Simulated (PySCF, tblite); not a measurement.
# C₄H₁₀B₃N₃O: excited states

What do calculations give for the excited states of C₄H₁₀B₃N₃O (`C=CN1BNB(C(C)=O)NB1`)?

Programs: tblite 0.8.0 and PySCF 2.14.0, with routines of our own; each step states its level. All values are computed. Atoms count from 0.

## Step 1: The starting structure

21 atoms, charge 0, multiplicity 1; geometry from: force field or distance geometry start.

## Step 2: Geometry optimisation with GFN2-xTB

Job settings and geometry (Å):

```
{"job": {"kind": "relax", "xc": "GFN2-xTB", "basis": "xTB"}, "charge": 0, "multiplicity": 1}
C      3.925300    -0.734100    -0.443700
C      2.841300    -0.279100    -1.111300
N      1.571700    -0.093600    -0.473900
B      0.534300     0.816500    -1.182400
N     -0.789000     1.165900    -0.488000
B     -1.204500     0.032100     0.441300
C     -2.718700    -0.328700     0.587400
C     -3.738600     0.301400    -0.298400
O     -3.060600    -1.134900     1.447400
N     -0.208500    -0.490300     1.484700
B      1.094700    -0.861300     0.769200
H      3.881900    -0.972100     0.612600
H      4.855300    -0.835700    -0.951900
H      2.979100    -0.010000    -2.145400
H      0.855000     1.428400    -2.131000
H     -0.613400     2.009700     0.110800
H     -3.772300     1.395900    -0.123900
H     -3.489600     0.096800    -1.365400
H     -4.753100    -0.120700    -0.092100
H      0.017700     0.311000     2.124300
H      1.783100    -1.680200     1.260200
```

The run is started by

```console
$ OMP_NUM_THREADS=1 python excited_run.py task.json out
```

This one command runs all jobs of the session in turn.

Output:

```text
step      E/eV     max force
  0    -821.79461    2.670
  1    -822.29668    2.055
  2    -822.70655    1.587
  3    -822.87596    0.998
  4    -823.06937    1.407
  5    -823.16880    1.250
  6    -823.40873    1.367
  7    -823.69793    2.037
  8    -824.00208    2.116
  9    -824.34242    1.978
 10    -824.56331    2.618
 11    -824.79727    1.502
 12    -824.94380    1.213
 13    -825.06021    0.918
 14    -825.15212    0.734
 15    -825.22724    0.685
 16    -825.31391    0.802
 17    -825.37893    0.573
 18    -825.42061    0.998
 19    -825.45268    0.403
 20    -825.47488    0.320
 21    -825.49435    0.453
 22    -825.51517    0.399
 23    -825.53458    0.366
 24    -825.55090    0.280
 25    -825.56470    0.273
 26    -825.57706    0.306
 27    -825.58862    0.258
 28    -825.59967    0.265
 29    -825.60978    0.234
 30    -825.61791    0.186
 31    -825.62348    0.138
 32    -825.62753    0.149
 33    -825.63201    0.187
 34    -825.63758    0.193
 35    -825.64324    0.172
 36    -825.64812    0.169
 37    -825.65273    0.180
 38    -825.65810    0.178
 39    -825.66470    0.193
 40    -825.67149    0.173
 41    -825.67674    0.166
 42    -825.68018    0.139
 43    -825.68228    0.254
 44    -825.68439    0.262
 45    -825.68635    0.137
 46    -825.68956    0.108
 47    -825.69104    0.154
 48    -825.69425    0.180
 49    -825.69673    0.137
 50    -825.69981    0.116
 51    -825.70291    0.145
 52    -825.70637    0.201
 53    -825.70969    0.192
 54    -825.71258    0.110
 55    -825.71503    0.122
 56    -825.71767    0.203
 57    -825.72106    0.268
 58    -825.72518    0.333
 59    -825.72876    0.136
 60    -825.73064    0.209
 61    -825.73272    0.089
 62    -825.73412    0.159
 63    -825.73583    0.184
 64    -825.73729    0.145
 65    -825.73855    0.078
 66    -825.73957    0.073
 67    -825.74068    0.107
 68    -825.74170    0.098
 69    -825.74244    0.065
 70    -825.74300    0.052
 71    -825.74355    0.054
 72    -825.74404    0.073
 73    -825.74439    0.037
 74    -825.74464    0.044
 75    -825.74488    0.039
 76    -825.74521    0.049
 77    -825.74549    0.046
 78    -825.74575    0.034
 79    -825.74599    0.037
 80    -825.74628    0.035
 81    -825.74659    0.040
 82    -825.74689    0.038
 83    -825.74716    0.036
 84    -825.74748    0.044
 85    -825.74784    0.044
 86    -825.74821    0.046
 87    -825.74851    0.039
 88    -825.74876    0.041
 89    -825.74900    0.040
 90    -825.74921    0.036
 91    -825.74941    0.030
 92    -825.74963    0.035
 93    -825.74993    0.041
 94    -825.75034    0.049
 95    -825.75076    0.045
 96    -825.75107    0.038
 97    -825.75133    0.042
 98    -825.75163    0.044
 99    -825.75211    0.052
100    -825.75270    0.047
101    -825.75306    0.040
102    -825.75333    0.038
103    -825.75361    0.048
104    -825.75388    0.058
105    -825.75413    0.037
106    -825.75431    0.025
107    -825.75448    0.023
108    -825.75460    0.022
109    -825.75470    0.019
110    -825.75477    0.020
111    -825.75483    0.020
112    -825.75491    0.025
113    -825.75500    0.025
114    -825.75508    0.025
115    -825.75518    0.031
116    -825.75533    0.035
117    -825.75553    0.032
118    -825.75577    0.033
119    -825.75599    0.043
120    -825.75621    0.035
121    -825.75644    0.033
122    -825.75672    0.033
123    -825.75693    0.026
124    -825.75710    0.026
125    -825.75723    0.032
126    -825.75738    0.033
127    -825.75753    0.046
128    -825.75765    0.034
129    -825.75773    0.023
130    -825.75781    0.020
131    -825.75790    0.032
132    -825.75803    0.048
133    -825.75818    0.047
134    -825.75837    0.037
135    -825.75857    0.037
136    -825.75879    0.052
137    -825.75903    0.068
138    -825.75929    0.051
139    -825.75946    0.031
140    -825.75963    0.033
141    -825.75978    0.034
142    -825.75992    0.059
143    -825.76004    0.026
144    -825.76018    0.027
145    -825.76035    0.023
146    -825.76053    0.032
147    -825.76072    0.028
148    -825.76092    0.033
149    -825.76113    0.038
150    -825.76136    0.040
151    -825.76165    0.038
152    -825.76199    0.046
153    -825.76229    0.037
154    -825.76253    0.033
155    -825.76273    0.036
156    -825.76293    0.034
157    -825.76316    0.047
158    -825.76341    0.042
159    -825.76366    0.052
160    -825.76389    0.036
161    -825.76418    0.034
162    -825.76462    0.046
163    -825.76489    0.038
164    -825.76511    0.047
165    -825.76533    0.041
166    -825.76551    0.038
167    -825.76578    0.020
168    -825.76591    0.042
169    -825.76602    0.017
170    -825.76606    0.009
```

Step by step: (not every step is listed)

```
step  energy from step 0 (eV)  largest force (eV/Å)
   0                   0.0000                2.6705
   1                  -0.5021                2.0555
   2                  -0.9119                1.5866
   3                  -1.0813                0.9976
   4                  -1.2748                1.4073
   5                  -1.3742                1.2495
   6                  -1.6141                1.3669
   7                  -1.9033                2.0366
   8                  -2.2075                2.1165
  23                  -3.7400                0.3662
  38                  -3.8635                0.1781
  53                  -3.9151                0.1917
  68                  -3.9471                0.0978
  83                  -3.9525                0.0362
  98                  -3.9570                0.0437
 113                  -3.9604                0.0252
 128                  -3.9630                0.0339
 143                  -3.9654                0.0256
 158                  -3.9688                0.0419
 165                  -3.9707                0.0412
 166                  -3.9709                0.0384
 167                  -3.9712                0.0200
 168                  -3.9713                0.0424
 169                  -3.9714                0.0175
 170                  -3.9715                0.0086
```

Distances of close pairs at the start and the end, largest changes first:

```
  bond  before (Å)  after (Å)  change (Å)
 B5–N9       1.534      1.410      -0.124
 N2–B3       1.551      1.429      -0.123
 B3–N4       1.535      1.417      -0.118
N9–B10       1.532      1.415      -0.118
 N4–B5       1.524      1.414      -0.110
N2–B10       1.537      1.433      -0.104
 B5–C6       1.563      1.607      +0.043
N4–H15       1.049      1.009      -0.041
```

The final coordinates are the input of the step that follows.

## Step 3: Vibrational analysis with GFN2-xTB

Job settings and geometry (Å):

```
{"job": {"kind": "ir", "xc": "GFN2-xTB", "basis": "xTB"}, "charge": 0, "multiplicity": 1}
C      3.992442    -0.310768    -0.161134
C      2.929991    -0.123029    -0.930301
N      1.589128    -0.155486    -0.523867
B      0.641740     0.602559    -1.278276
N     -0.709802     0.620684    -0.853942
B     -1.157966    -0.100978     0.276600
C     -2.675378    -0.114963     0.804894
C     -3.702046     0.718821     0.062039
O     -3.005466    -0.773540     1.774455
N     -0.196829    -0.864712     0.970602
B      1.167366    -0.933577     0.603060
H      3.915255    -0.518559     0.890344
H      4.983385    -0.262782    -0.575044
H      3.065235     0.115927    -1.978787
H      0.971704     1.208221    -2.228042
H     -1.367532     1.170201    -1.385546
H     -3.392727     1.762214     0.070240
H     -3.754141     0.386699    -0.973207
H     -4.682505     0.625459     0.523560
H     -0.524605    -1.397565     1.764050
H      1.903829    -1.637883     1.178924
```

Output:

```text
mode    cm-1     km/mol
  1      34.1      2.55
  2      55.4      1.77
  3      93.5      1.60
  4     110.3      4.06
  5     145.9      1.12
  6     191.1      2.30
  7     233.1      1.64
  8     265.9      0.35
  9     280.7      3.49
 10     337.4      0.16
 11     374.6      3.24
 12     421.5     13.15
 13     483.6      3.53
 14     517.1      3.37
 15     523.1      2.28
 16     604.1     16.76
 17     625.4     11.06
 18     669.3      0.01
 19     716.8      3.96
 20     728.5      1.30
 21     744.9      1.27
 22     801.8     87.87
 23     819.5    232.07
 24     852.1     20.23
 25     891.8      1.23
 26     949.1      2.53
 27     956.5     19.67
 28     999.1      3.57
 29    1007.2     10.76
 30    1020.9      8.35
 31    1029.5     23.64
 32    1082.3      6.64
 33    1137.4      0.68
 34    1167.2    140.81
 35    1198.3      8.40
 36    1210.0      4.07
 37    1269.1      9.15
 38    1321.2     76.33
 39    1333.3    105.12
 40    1354.8     33.95
 41    1392.3    293.27
 42    1404.5    138.29
 43    1419.1    644.90
 44    1460.1      9.99
 45    1463.9     10.53
 46    1691.3     85.49
 47    1707.1    214.84
 48    2600.7    186.47
 49    2632.0    131.46
 50    3017.7     18.01
 51    3022.7      7.71
 52    3033.9     46.59
 53    3040.7     25.01
 54    3125.6     10.44
 55    3154.8     41.63
 56    3440.2      3.20
 57    3462.0      0.27
```

Which atoms move in the most intense modes:

```
cm⁻¹  km/mol                                  atoms
 820   232.1  H19 41 %, H20 28 %, B10 13 %, N9 10 %
1167   140.8             C6 41 %, B5 12 %, H15 11 %
1392   293.3   B5 27 %, H12 15 %, N2 12 %, H11 11 %
1404   138.3            H12 29 %, H11 25 %, B5 12 %
1419   644.9     N9 28 %, B5 17 %, N4 14 %, B3 13 %
1707   214.8                       C6 60 %, O8 38 %
2601   186.5                               H14 92 %
2632   131.5                               H20 92 %
```

## Step 4: Excited states: TDA CAM-B3LYP/def2-SVP

The job, as its differences from that of step 3:

```diff
@@ -1,2 +1,2 @@
-{"job": {"kind": "ir", "xc": "GFN2-xTB", "basis": "xTB"}, "charge": 0, "multiplicity": 1}
+{"job": {"kind": "states", "xc": "CAM-B3LYP", "basis": "def2-SVP", "tda": true, "soc": true, "nstates": 8, "ntriplets": 5, "nquad": 4}, "charge": 0, "multiplicity": 1}
 C      3.992442    -0.310768    -0.161134
```

Method: TDA CAM-B3LYP/def2-SVP excited states, vertical, gas phase, spin-orbit mean-field couplings.

Output:

```text
coarse grid: 18080 points
cycle   1  E = -471.8351743408  dE =  2.040e+00  |g| = 9.256e-01  |ddm| = 5.035e+00
cycle   2  E = -471.6190005881  dE =  2.162e-01  |g| = 1.456e+00  |ddm| = 2.167e+00
cycle   3  E = -472.0220658768  dE = -4.031e-01  |g| = 1.559e-01  |ddm| = 1.451e+00
cycle   4  E = -472.0264831992  dE = -4.417e-03  |g| = 7.382e-02  |ddm| = 1.659e-01
cycle   5  E = -472.0276051543  dE = -1.122e-03  |g| = 1.428e-02  |ddm| = 7.172e-02
cycle   6  E = -472.0276526833  dE = -4.753e-05  |g| = 4.579e-03  |ddm| = 1.660e-02
cycle   7  E = -472.0276575745  dE = -4.891e-06  |g| = 1.820e-03  |ddm| = 7.676e-03
final grid: 176360 points
cycle   8  E = -472.1128894867  dE = -4.832e-05  |g| = 6.601e-03  |ddm| = 2.820e-02
cycle   9  E = -472.1128863514  dE =  3.135e-06  |g| = 7.958e-03  |ddm| = 1.101e-02
cycle  10  E = -472.1128991782  dE = -1.283e-05  |g| = 1.028e-03  |ddm| = 6.051e-03
cycle  11  E = -472.1128993801  dE = -2.019e-07  |g| = 3.125e-04  |ddm| = 9.951e-04
cycle  12  E = -472.1128993970  dE = -1.690e-08  |g| = 1.409e-04  |ddm| = 3.784e-04
cycle  13  E = -472.1128994017  dE = -4.666e-09  |g| = 2.570e-05  |ddm| = 1.295e-04
cycle  14  E = -472.1128994019  dE = -2.167e-10  |g| = 1.236e-05  |ddm| = 4.037e-05
converged SCF energy = -472.1128994019

Singlet excitations
state   eV       nm        f     d(h-e)  d(exc)  Lambda  PR(NTO)  |dmu|/D   mu/D   main configurations
  1   3.4426   360.1   0.00035   0.636   2.237   0.513   1.005    1.947    2.627   H-1->L 0.90
  2   5.6337   220.1   0.32729   3.287   4.561   0.431   1.036   11.158   11.655   H->L 0.90
  3   6.0469   205.0   0.00270   1.330   3.195   0.510   1.864    4.819    5.393   H->L+1 0.48, H-2->L 0.41
  4   6.7075   184.8   0.07179   1.536   3.208   0.503   2.083    5.185    5.999   H-2->L 0.49, H->L+1 0.45
  5   7.1783   172.7   0.00594   2.212   3.899   0.328   1.379                     H-1->L+2 0.25, H-1->L+1 0.22, H-1->L+4 0.18
  6   7.2471   171.1   0.36461   1.203   3.823   0.670   1.195                     H->L+2 0.84
  7   7.3272   169.2   0.00113   3.343   4.364   0.211   1.089                     H-1->L+1 0.70, H-1->L+2 0.19
  8   7.5480   164.3   0.02116   1.238   3.594   0.484   1.553                     H-3->L 0.45, H-4->L 0.25, H-1->L+3 0.12

Triplet excitations (Tamm-Dancoff)
state   eV     d(h-e)  d(exc)  Lambda  PR(NTO)   main configurations
  1   2.7360   0.580   2.179   0.509   1.005   H-1->L 0.89
  2   4.1003   0.371   2.565   0.601   1.045   H->L+2 0.46, H->L 0.25, H->L+1 0.14
  3   5.1456   1.319   3.265   0.519   1.316   H->L 0.34, H-3->L 0.13, H-6->L 0.10
  4   5.5980   1.041   3.151   0.547   1.391   H-6->L 0.24, H->L 0.24, H-5->L 0.09
  5   5.7441   1.129   2.881   0.489   1.559   H-2->L 0.66, H->L+1 0.14
S1 - T1 = 0.7067 eV

Spin-orbit couplings |<S|Hso|T>| (cm-1)
             T1       T2       T3       T4       T5
S0       51.506    1.052    0.410    0.374    0.682
S1        0.577    2.682   26.742   26.478    9.570
S2        5.345    0.422    0.182    0.074    0.625
S3        1.444    0.470    0.514    0.366    0.101
S4        3.991    0.620    0.289    0.318    0.450
S5        5.633    1.216    5.258    8.762    5.641
S6        1.077    1.583    0.322    0.781    0.380
S7        3.925    0.064    2.245    4.975    3.745
S8        6.718    2.242    1.482    3.539    4.784
T1 sublevels (cm-1): 0.000 0.002 0.191   radiative rates (1/s): 0.0924 0.0602 175
```

It took 61 s on 1 thread of Arm Neoverse V1, shared host; peak memory 1 GiB.

In short:

```
  quantity    value
S1 less T1  0.71 eV
```

## Step 5: Results

```
                                   quantity                  value
  strongest single infrared mode (GFN2-xTB)  1419 cm⁻¹, 645 km/mol
               zero-point energy (GFN2-xTB)          99.5 kcal/mol
S1 less T1 (step 4, TDA CAM-B3LYP/def2-SVP)                0.71 eV
```

**Reading.** All 57 modes are real, so the xTB geometry is a minimum. The strongest single mode, at 1419 cm⁻¹, is spread over several atoms, N9, B5, N4, B3 among them. Unscaled tight-binding wavenumbers are off by several per cent, some by more. Its intensities can rank the bands wrongly. In step 4, the number of triplets below S1 is 1, and the largest singlet-triplet spin-orbit coupling is S0–T1, 51.51 cm⁻¹.
